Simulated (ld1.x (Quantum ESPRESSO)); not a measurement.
**A TM potential for protactinium, from input to tests**

Task: generate the file, and judge it by its errors in other configurations, its logarithmic derivatives, its ghosts and its cutoff.

Program: ld1.x (Quantum ESPRESSO) 7.5. Reference atom: LDA (PW92), scalar-relativistic, spherical and spin-unpolarised. All values are calculated.

### 1 Starting point

The settings as typed:

```
element                 : protactinium (Pa, Z = 91)
type                    : norm-conserving Troullier–Martins (Kleinman–Bylander form)
frozen core             : [Rn]
valence charge          : 5
reference configuration : 5f2 6d1 7s2 7p0
partial waves           : 7s (bound): rc 3.00 bohr; 7p (bound, empty): rc 4.15 bohr; 5f (bound): rc 1.45 bohr; 6d (bound): rc 2.40 bohr
local potential         : the d channel
core correction         : a·sin(br)/r model core, default radius (core density twice the valence density)
```

The nodes and maxima of the atom's own shells, from an earlier all-electron run, set the scale for the radii.

All-electron outer shells of the reference configuration (LDA (PW92), scalar-relativistic, ld1.x):

| shell | level (eV) | outermost node (bohr) | outermost maximum (bohr) |
| --- | --- | --- | --- |
| 6s | -45.91 | 0.80 | 1.39 |
| 6p | -22.53 | 0.91 | 1.65 |
| 7s | -4.32 | 1.79 | 3.54 |
| 6d | -2.50 | 1.10 | 2.49 |
| 5f | -2.50 | 0.45 | 1.11 |
| 7p | -1.24 | 2.27 | 5.02 |

### 2 The generation run

Pa.in

```
 &input
   title='Pa', zed=91., rel=1, dft='PW', iswitch=3,
   config='[Rn] 5f2 6d1 7s2 7p0',
   nld=4, rlderiv=4.50, eminld=-2.0, emaxld=5.0, deld=0.02
 /
 &inputp
   pseudotype=2, tm=.true., lloc=2,
   nlcc=.true.,
   file_pseudopw='Pa.UPF', file_wfcaegen='ae.wfc', file_wfcncgen='nc.wfc', file_beta='beta', file_chi='chi'
 /
4
7S  1  0   2.00   0.00  3.00  3.00  0.0
7P  2  1   0.00   0.00  4.15  4.15  0.0
5F  4  3   2.00   0.00  1.45  1.45  0.0
6D  3  2   1.00   0.00  2.40  2.40  0.0
 &test
   configts(1)='5f2 6d1 7s2 7p0'
 /
```

Started as:

```sh
$ ld1.x < Pa.in > Pa.out
```

Output in Pa.out (without the banner and most projector matrices):

```text
     Program LD1 v.7.5
     --------------------------- All-electron run ----------------------------

     Pa
     scalar relativistic calculation

     atomic number is 91.00
     dft =PW   lsd =0 sic =0 latt =0  beta=0.20 tr2=1.0E-14
     Exchange-correlation= PW
                           (   1   4   0   0   0   0   0)
     mesh =1291 r(mesh) = 100.90107 a.u. xmin = -7.00 dx = 0.01250
     1 Ry =  13.60569312 eV, c = 137.03599908

     n l     nl                  e(Ry)          e(Ha)          e(eV)
     1 0     1S 1( 2.00)     -8303.1685     -4151.5842   -112970.3626
     2 0     2S 1( 2.00)     -1546.0596      -773.0298    -21035.2127
     2 1     2P 1( 6.00)     -1288.9211      -644.4606    -17536.6651
     3 0     3S 1( 2.00)      -388.8037      -194.4019     -5289.9444
     3 1     3P 1( 6.00)      -317.2675      -158.6338     -4316.6444
     4 0     4S 1( 2.00)       -98.2570       -49.1285     -1336.8552
     4 1     4P 1( 6.00)       -74.8871       -37.4436     -1018.8911
     3 2     3D 1(10.00)      -254.2637      -127.1318     -3459.4332
     5 0     5S 1( 2.00)       -21.6629       -10.8314      -294.7387
     5 1     5P 1( 6.00)       -14.4700        -7.2350      -196.8745
     4 2     4D 1(10.00)       -51.0643       -25.5321      -694.7648
     6 0     6S 1( 2.00)        -3.3742        -1.6871       -45.9082
     5 2     5D 1(10.00)        -6.8457        -3.4229       -93.1411
     4 3     4F 1(14.00)       -25.6636       -12.8318      -349.1715
     6 1     6P 1( 6.00)        -1.6557        -0.8279       -22.5276
     5 3     5F 1( 2.00)        -0.1836        -0.0918        -2.4984
     6 2     6D 1( 1.00)        -0.1839        -0.0919        -2.5017
     7 0     7S 1( 2.00)        -0.3175        -0.1587        -4.3193
     7 1     7P 1( 0.00)        -0.0909        -0.0455        -1.2372

     final scf error:  8.1E-15 reached in  34 iterations

     Etot =  -54384.510512 Ry,  -27192.255256 Ha, -739938.960666 eV

     Ekin =   63734.407729 Ry,   31867.203865 Ha,  867150.792940 eV
     Encl = -137511.746818 Ry,  -68755.873409 Ha,-1870942.628008 eV
     Eh   =   20291.104607 Ry,   10145.552303 Ha,  276074.542405 eV
     Exc  =    -898.276030 Ry,    -449.138015 Ha,  -12221.668003 eV

     normalization and overlap integrals

     s(1S/1S) =  1.000000  <r> =   0.0139  <r2> =    0.0003  r(max) =   0.0082
     s(2S/2S) =  1.000000  <r> =   0.0582  <r2> =    0.0040  r(max) =   0.0492
     s(2P/2P) =  1.000000  <r> =   0.0541  <r2> =    0.0036  r(max) =   0.0419
     s(3S/3S) =  1.000000  <r> =   0.1503  <r2> =    0.0259  r(max) =   0.1390
     s(3P/3P) =  1.000000  <r> =   0.1543  <r2> =    0.0276  r(max) =   0.1407
     s(4S/4S) =  1.000000  <r> =   0.3260  <r2> =    0.1199  r(max) =   0.3093
     s(4P/4P) =  1.000000  <r> =   0.3509  <r2> =    0.1398  r(max) =   0.3293
     s(3D/3D) =  1.000000  <r> =   0.1403  <r2> =    0.0230  r(max) =   0.1152
     s(5S/5S) =  1.000000  <r> =   0.6814  <r2> =    0.5189  r(max) =   0.6467
     s(5P/5P) =  1.000000  <r> =   0.7679  <r2> =    0.6618  r(max) =   0.7147
     s(4D/4D) =  1.000000  <r> =   0.3644  <r2> =    0.1528  r(max) =   0.3334
     s(6S/6S) =  1.000000  <r> =   1.5066  <r2> =    2.5359  r(max) =   1.3863
     s(5D/5D) =  1.000000  <r> =   0.9070  <r2> =    0.9346  r(max) =   0.8201
     s(4F/4F) =  1.000000  <r> =   0.3623  <r2> =    0.1539  r(max) =   0.2906
     s(6P/6P) =  1.000000  <r> =   1.8639  <r2> =    3.9140  r(max) =   1.6514
     s(5F/5F) =  1.000000  <r> =   1.6137  <r2> =    3.3665  r(max) =   1.1070
     s(6D/6D) =  1.000000  <r> =   3.3222  <r2> =   13.2040  r(max) =   2.4946
     s(7S/7S) =  1.000000  <r> =   4.1028  <r2> =   19.0137  r(max) =   3.5400
     s(7P/7P) =  1.000000  <r> =   6.0249  <r2> =   41.5125  r(max) =   5.0236

     ------------------------ End of All-electron run ------------------------

     --------------------- Generating NC pseudopotential ---------------------

      Generating local pot.: lloc=2, matching radius rcloc =   2.4000

      Computing core charge for nlcc:

       r > 2.53 : true rho core
       r < 2.53 : rho core = a sin(br)/r    a=   1.74  b=   1.07

      Integrated core pseudo-charge :   5.28

      Wfc   7S  rcut= 2.972  Using Troullier-Martins method

      Wfc   7P  rcut= 4.113  Using Troullier-Martins method

      Wfc   5F  rcut= 1.439  Using Troullier-Martins method

     ------------------- End of pseudopotential generation -------------------

     [... the all-electron block is printed once more ...]


     Computing logarithmic derivative in   4.51728
     Computing logarithmic derivative in   4.51728
     Computing the partial wave expansion
     R is outside the sphere for l=    0 j= 0.00
     R is outside the sphere for l=    1 j= 0.00
       no projector for channel:   2
     R is outside the sphere for l=    3 j= 0.00

     ---------------------- Testing the pseudopotential ----------------------

     Pa
     scalar relativistic calculation

     atomic number is 91.00   valence charge is  5.00
     dft =PW   lsd =0 sic =0 latt =0  beta=0.20 tr2=1.0E-14
     mesh =1291 r(mesh) = 100.90107 xmin = -7.00 dx = 0.01250

     n l     nl             e AE (Ry)        e PS (Ry)    De AE-PS (Ry)
     4 3     5F   1( 2.00)       -0.18363       -0.18358       -0.00004
     3 2     6D   1( 1.00)       -0.18387       -0.18387       -0.00000
     1 0     7S   1( 2.00)       -0.31746       -0.31746       -0.00000
     2 1     7P   1( 0.00)       -0.09093       -0.09093       -0.00000

     eps = 4.5E-15  iter =  7

     Etot =  -54384.510512 Ry,  -27192.255256 Ha, -739938.960666 eV
     Etotps =   -12.243041 Ry,      -6.121521 Ha,    -166.575061 eV

     Ekin =      21.012346 Ry,      10.506173 Ha,     285.887534 eV
     Encl =     -20.743365 Ry,     -10.371683 Ha,    -282.227862 eV
     Ehrt =       7.899296 Ry,       3.949648 Ha,     107.475391 eV
     Ecxc =      -6.893640 Ry,      -3.446820 Ha,     -93.792750 eV
     (Ecc =      -3.500068 Ry,      -1.750034 Ha,     -47.620856 eV)
     Epseu=     -13.517678 Ry,      -6.758839 Ha,    -183.917374 eV

     ---------------------- End of pseudopotential test ----------------------
```

Wall time 6.8 s (1 thread of Neoverse-V1, shared host). (Generation and the later configuration tests together.)

All-electron and pseudo partial waves u(r) = r·R(r), from the program's wave files:

```
r (bohr)    7p AE   7p PS    7s AE   7s PS
   0.208  -0.0467  0.0015  -0.0889  0.0248
   0.415   0.0190  0.0061   0.0833  0.0490
   0.622   0.1197  0.0136   0.1510  0.0722
   0.830   0.0356  0.0238  -0.0625  0.0943
   1.038  -0.0898  0.0364  -0.2365  0.1156
   1.245  -0.1726  0.0512  -0.2764  0.1370
   1.453  -0.1987  0.0681  -0.2105  0.1607
   1.660  -0.1792  0.0866  -0.0887  0.1895
   1.868  -0.1301  0.1070   0.0514  0.2270
   2.075  -0.0653  0.1292   0.1849  0.2755
   2.282   0.0055  0.1536   0.3007  0.3356
   2.490   0.0765  0.1806   0.3946  0.4028
   2.698   0.1436  0.2103   0.4659  0.4665
   2.905   0.2043  0.2425   0.5161  0.5161
   3.113   0.2583  0.2770   0.5485  0.5485
   3.320   0.3048  0.3121   0.5658  0.5658
   3.528   0.3443  0.3463   0.5709  0.5709
   3.735   0.3769  0.3772   0.5662  0.5662
   3.943   0.4032  0.4032   0.5540  0.5540
   4.150   0.4236  0.4236   0.5361  0.5361
   4.358   0.4388  0.4388   0.5139  0.5139
   4.565   0.4492  0.4492   0.4890  0.4890
   4.773   0.4554  0.4554   0.4620  0.4620
   4.980   0.4578  0.4578   0.4342  0.4342
   5.188   0.4570  0.4570   0.4059  0.4059
   5.395   0.4534  0.4534   0.3778  0.3778
```

(Continued in part 2 of 2.)
